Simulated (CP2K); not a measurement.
# CH3GeN (SMILES N#[C][GeH3]) at GFN2-xTB

Aim: the energy difference between two shapes of CH3GeN at GFN2-xTB, from 2 runs. 

The results are computed with CP2K 2026.2.

1 further run of the same task is left out (it didn't finish).

## (1) Starting point

CH3GeN: 6 atoms, total charge 0, spin state singlet. As SMILES, `N#[C][GeH3]`. The shape comes from GFN2-xTB, which is rough for such elements, and wasn't checked as a minimum.

Bond lengths: N1–C2 1.145 Å, C2–Ge3 1.906 Å, Ge3–H4 1.489 Å, Ge3–H5 1.489 Å, Ge3–H6 1.489 Å. Angles: N1–C2–Ge3 179.7°, C2–Ge3–H4 107.3°, C2–Ge3–H5 107.3°, C2–Ge3–H6 107.3°, H4–Ge3–H5 111.5°, H4–Ge3–H6 111.5°, H5–Ge3–H6 111.6°.

## (2) Energy and gradient at GFN2-xTB

run.inp reads:

```
&FORCE_EVAL
 METHOD Quickstep
 &DFT
  # Quickstep
  &QS
   METHOD XTB
   EPS_DEFAULT 1.0E-10
   &XTB
    GFN_TYPE TBLITE
    &TBLITE
     METHOD GFN2
    &END
    CHECK_ATOMIC_CHARGES F
   &END
  &END
  &POISSON
   PERIODIC NONE
   POISSON_SOLVER ANALYTIC
  &END
  &SCF
   SCF_GUESS ATOMIC
   EPS_SCF 1.0E-07
   MAX_SCF 150
   ADDED_MOS 2
   &DIAGONALIZATION
    ALGORITHM STANDARD
   &END
   &MIXING
    METHOD DIRECT_P_MIXING
    ALPHA 0.4
   &END
  &END
  &PRINT
   &MOMENTS
    PERIODIC F
    REFERENCE COM
    MAX_MOMENT 1
   &END
   &MO ON
    ENERGIES T
    OCCUPATION_NUMBERS T
    NDIGITS 6
    &EACH
     QS_SCF 0
    &END
    ADD_LAST NUMERIC
   &END
   &HIRSHFELD OFF
   &END
  &END
 &END
 # atoms, cell and kinds
 &SUBSYS
  &CELL
   ABC 12.4 13.7 12.1
   PERIODIC NONE
  &END
  &COORD
   N      0.576100    -2.230780     0.822660
   C      0.303490    -1.187210     0.438740
   Ge    -0.142240     0.551230    -0.203260
   H     -1.427710     0.434260    -0.945950
   H      0.966340     0.990820    -1.095050
   H     -0.275980     1.441690     0.982860
  &END
  &TOPOLOGY
   &CENTER_COORDINATES
   &END
  &END
 &END
 &PRINT
  &FORCES ON
  &END
 &END
&END

&GLOBAL
 PROJECT run
 RUN_TYPE ENERGY_FORCE
 PRINT_LEVEL MEDIUM
&END
```

Started as:

```sh
$ OMP_NUM_THREADS=1 cp2k.psmp -i run.inp > run.out 2>&1
```

The program printed:

```text
CP2K| version string:                                       CP2K version 2026.2
 CP2K| Input file name                                                   run.inp

 GLOBAL| Basis set file name                                           BASIS_SET
 GLOBAL| Potential file name                                           POTENTIAL
 GLOBAL| Coordinate file name                                      __STD_INPUT__
 GLOBAL| Method name                                                        CP2K
 GLOBAL| Project name                                                        run
 GLOBAL| Run type                                                   ENERGY_FORCE
 GLOBAL| FFT library                                                       FFTW3
 GLOBAL| Diagonalization library                                       ScaLAPACK
 GLOBAL| Global print level                                               MEDIUM
 GLOBAL| Total number of message passing processes                             1
 GLOBAL| Number of threads for this process                                    1
 GLOBAL| CPU model name           Intel(R) Xeon(R) Platinum 8259CL CPU @ 2.50GHz

 CELL| Volume [angstrom^3]:                                          2055.548000
 CELL| Vector a [angstrom]:      12.400     0.000     0.000   |a| =    12.400000
 CELL| Vector b [angstrom]:       0.000    13.700     0.000   |b| =    13.700000
 CELL| Vector c [angstrom]:       0.000     0.000    12.100   |c| =    12.100000
 CELL| Angle (b,c), alpha [degree]:                                    90.000000
 CELL| Angle (a,c), beta  [degree]:                                    90.000000
 CELL| Angle (a,b), gamma [degree]:                                    90.000000
 CELL| Numerically orthorhombic:                                             YES
 CELL| Periodicity                                                          NONE

 GENERATE|  Preliminary Number of Bonds generated:                             0
 GENERATE|  Achieved consistency in connectivity generation.

                  #####   #####        #     #   #     #       #
                 #     # #     #      #    ##### #     #   # #####  ####
                 #     # #           #       #   ###   #       #   #    #
                 #     #  #####     #        #   #  #  #   #   #   ######
                 #   # #       #   #         #   #   # #   #   #   #
                 #    #  #     #  #          #   #  #  # # #   #    #   #
                  #### #  #####  #           #   ###   ##  #   #     ###

                                   GFN2-xTB
                                 Version 0.0

 xTB| Parameter file                                             xTB1_parameters
 xTB| Basis expansion STO-NG                                                   6
 xTB| Basis expansion STO-NG for Hydrogen                                      4
 xTB| Repulsive pair potential accuracy                               0.1000E-09
 xTB| Repulsive enhancement factor                                      0.000000
 xTB| Halogen interaction potential                                            T
 xTB| Halogen interaction potential cutoff radius                         20.000
 xTB| Nonbonded interactions                                                   F
 xTB| vdW potential type:                                              DFTD3(BJ)
 xTB| D3 Dispersion: Parameter                                         dftd3.dat
 xTB| Huckel constants ks kp kd                        1.850     2.250     2.000
 xTB| Huckel constants ksp k2sh                                  2.080     2.850
 xTB| Mataga-Nishimoto exponent                                            2.000
 xTB| Repulsion potential exponent                                         1.500
 xTB| Coordination number scaling kcn(s) kcn(p) kc     0.006    -0.003    -0.005
 xTB| Electronegativity scaling                                           -0.007
 xTB| Halogen potential scaling kxr kx2                          1.300     0.440
 xTB| SCC mixer:                                                       AUTO
 xTB| tblite accuracy:                                                 1.000E+00
 xTB| tblite SCC mixer damping:                                            0.400
 xTB| tblite SCC mixer iterations:                                           250
 xTB| tblite SCC mixer memory:                                               250
 xTB| tblite SCC mixer solver:                                         GVD
 xTB| tblite SCC mixer omega0:                                         1.000E-02
 xTB| tblite SCC mixer min weight:                                     1.000E+00
 xTB| tblite SCC mixer max weight:                                     1.000E+05
 xTB| tblite SCC mixer weight factor:                                  1.000E-02

 ATOMIC KIND INFORMATION

  1. Atomic kind: N                                     Number of atoms:       1

     Orbital Basis Set                                                 N _STO-4G

       Number of orbital shell sets:                                           2
       Number of orbital shells:                                               2
       Number of primitive Cartesian functions:                                8
       Number of Cartesian basis functions:                                    4
       Number of spherical basis functions:                                    4
       Norm type:                                                              3

     AE Potential information for                                       Nitrogen
       Gaussian exponent of the core charge distribution:               3.555556
       Electronic configuration (s p d ...):                       2   3   0   0

[... 108 lines left out ...]
 Number of electrons:                                                         16
 Number of occupied orbitals:                                                  8
 Number of molecular orbitals:                                                20

 Number of orbital functions:                                                 20
 Number of independent orbital functions:                                     20

 SCF WAVEFUNCTION OPTIMIZATION

  Step     Update method      Time    Convergence         Total energy    Change
  ------------------------------------------------------------------------------
     1 TBLite/Diag 0.40E+00    0.0     0.96107158        -7.4922202071 -7.49E+00
     2 TBLite/Diag 0.40E+00    0.0     1.34064270        -7.7161743120 -2.24E-01
     3 TBLite/Diag 0.40E+00    0.0     0.55915883        -8.4447574531 -7.29E-01
     4 TBLite/Diag 0.40E+00    0.0     0.05896612        -8.4513097891 -6.55E-03
     5 TBLite/Diag 0.40E+00    0.0     0.01747939        -8.4507283335  5.81E-04
     6 TBLite/Diag 0.40E+00    0.0     0.01777826        -8.4513633462 -6.35E-04
     7 TBLite/Diag 0.40E+00    0.0     0.00271041        -8.4513702415 -6.90E-06
     8 TBLite/Diag 0.40E+00    0.0     0.00211805        -8.4513779654 -7.72E-06
     9 TBLite/Diag 0.40E+00    0.0     0.00061188        -8.4513782407 -2.75E-07
    10 TBLite/Diag 0.40E+00    0.0     0.00003720        -8.4513782431 -2.49E-09
    11 TBLite/Diag 0.40E+00    0.0     0.00013696        -8.4513782724 -2.92E-08
    12 TBLite/Diag 0.40E+00    0.0     0.00000244        -8.4513782724 -1.74E-12
    13 TBLite/Diag 0.40E+00    0.0     0.00000077        -8.4513782724 -1.59E-12
    14 TBLite/Diag 0.40E+00    0.0     0.00000028        -8.4513782724 -1.10E-13
    15 TBLite/Diag 0.40E+00    0.0     9.1017E-09        -8.4513782724 -8.88E-15

  *** SCF run converged in    15 steps ***

  Core Hamiltonian energy:                                     -8.60575458477141
  Repulsive potential energy:                                   0.13366948517484
  Electrostatic energy:                                         0.02314952760655
  Self-consistent dispersion energy:                           -0.00244324182983
  Non-self consistent dispersion energy:                        0.00000054143767
  Correction for halogen bonding:                               0.00000000000000
  Electronic entropic energy:                                  -0.00000000000000
  Fermi energy:                                                -0.28022997250098

  Total energy:                                                -8.45137827238219
  Total energy (extrapolated to T->0):                         -8.45137827238219

 MULLIKEN POPULATION ANALYSIS

  # Atom   Element   Kind        Atomic population                    Net charge
       1     N          1                 5.191863                     -0.191863
       2     C          2                 3.933324                      0.066676
       3     Ge         3                 3.902314                      0.097686
       4     H          4                 0.990873                      0.009127
       5     H          4                 0.990793                      0.009207
       6     H          4                 0.990833                      0.009167
 # Total charge                          16.000000                     -0.000000

 TB_DIPOLE| Dipole type                                             non-periodic
 TB_DIPOLE| Ref. Point [Bohr]      12.16410676      13.64236480      11.55670689
 TB_DIPOLE| Moment [a.u.]          -0.20948596       0.81068407      -0.29885429
 TB_DIPOLE| Moment [Debye]         -0.53246015       2.06055318      -0.75961178
 TB_DIPOLE| Derivative [a.u.]       0.00000000       0.00000000       0.00000000

 MO| EIGENVALUES AND OCCUPATION NUMBERS
 MO|
 MO|  Index      Eigenvalue [a.u.]        Eigenvalue [eV]             Occupation
 MO|      1              -0.659730             -17.952156               2.000000
 MO|      2              -0.647070             -17.607675               2.000000
 MO|      3              -0.515127             -14.017315               2.000000
[... 16 lines of this table left out ...]
 MO|     20               1.004122              27.323558               0.000000
 MO| Sum:                                                              16.000000
 MO| E(Fermi):           -0.280230 a.u.         -7.625445 eV
 MO| Band gap:            0.180545 a.u.          4.912871 eV

 ENERGY| Total FORCE_EVAL ( QS ) energy [hartree]             -8.451378272382188

 FORCES| Atomic forces [hartree/bohr]
 FORCES|   Atom     x               y               z               |f|
 FORCES|      1 -1.75200950E-04  3.01161671E-04 -8.39376769E-05   3.58384233E-04
 FORCES|      2  2.33993299E-04 -3.40333049E-04  9.09571941E-05   4.22909753E-04
 FORCES|      3 -8.28021569E-05  1.50628393E-05  1.29933790E-05   8.51581717E-05
 FORCES|      4  2.40917295E-05  6.39532351E-06  1.05210213E-06   2.49483168E-05
 FORCES|      5 -1.58439690E-05  2.48166612E-05  2.98045527E-06   2.95935997E-05
 FORCES|      6  1.57620476E-05 -7.10344613E-06 -2.40454536E-05   2.96156197E-05
 FORCES| Sum    -3.46605882E-18 -2.34180893E-16 -2.86127730E-17
 FORCES| Total atomic force                                       2.35947865E-16

 MEMORY| Estimated peak process memory [MiB]                                 186

 -------------------------------------------------------------------------------
 ----                             MULTIGRID INFO                            ----
 -------------------------------------------------------------------------------
 total grid count     :           930              cutoff [a.u.]            1.00

 -------------------------------------------------------------------------------
 -                                                                             -
 -                                T I M I N G                                  -
 -                                                                             -
 -------------------------------------------------------------------------------
 SUBROUTINE                       CALLS  ASD         SELF TIME        TOTAL TIME
                                MAXIMUM       AVERAGE  MAXIMUM  AVERAGE  MAXIMUM
 CP2K                                 1  1.0    0.008    0.008    0.090    0.090
 qs_forces                            1  2.0    0.000    0.000    0.072    0.072
 qs_energies                          1  3.0    0.000    0.000    0.068    0.068
 scf_env_do_scf                       1  4.0    0.000    0.000    0.060    0.060
 scf_env_do_scf_inner_loop           15  5.0    0.005    0.005    0.060    0.060
 qs_scf_new_mos                      15  6.0    0.000    0.000    0.045    0.045
 cp_dbcsr_plus_fm_fm_t               17  7.9    0.000    0.000    0.025    0.025
 calculate_dm_sparse                 16  7.0    0.000    0.000    0.024    0.024
 dbcsr_multiply_generic              17  8.9    0.001    0.001    0.019    0.019
 copy_dbcsr_to_fm                    31  7.4    0.001    0.001    0.012    0.012
 dbcsr_complete_redistribute         65  9.2    0.004    0.004    0.011    0.011
 make_m2s                            34  9.9    0.001    0.001    0.010    0.010
 qs_diis_b_step                      14  7.0    0.000    0.000    0.008    0.008
 eigensolver                         16  7.0    0.001    0.001    0.008    0.008
 rebuild_ks_matrix                   16  6.8    0.000    0.000    0.008    0.008
 -------------------------------------------------------------------------------

 -------------------------------------------------------------------------------
```

It took 1.7 s on 1 thread of Intel Xeon Platinum 8259CL at 2.50GHz (Skylake/Cascade Lake), shared host; peak memory 0.18 GiB.

[end of part 1 of 2]
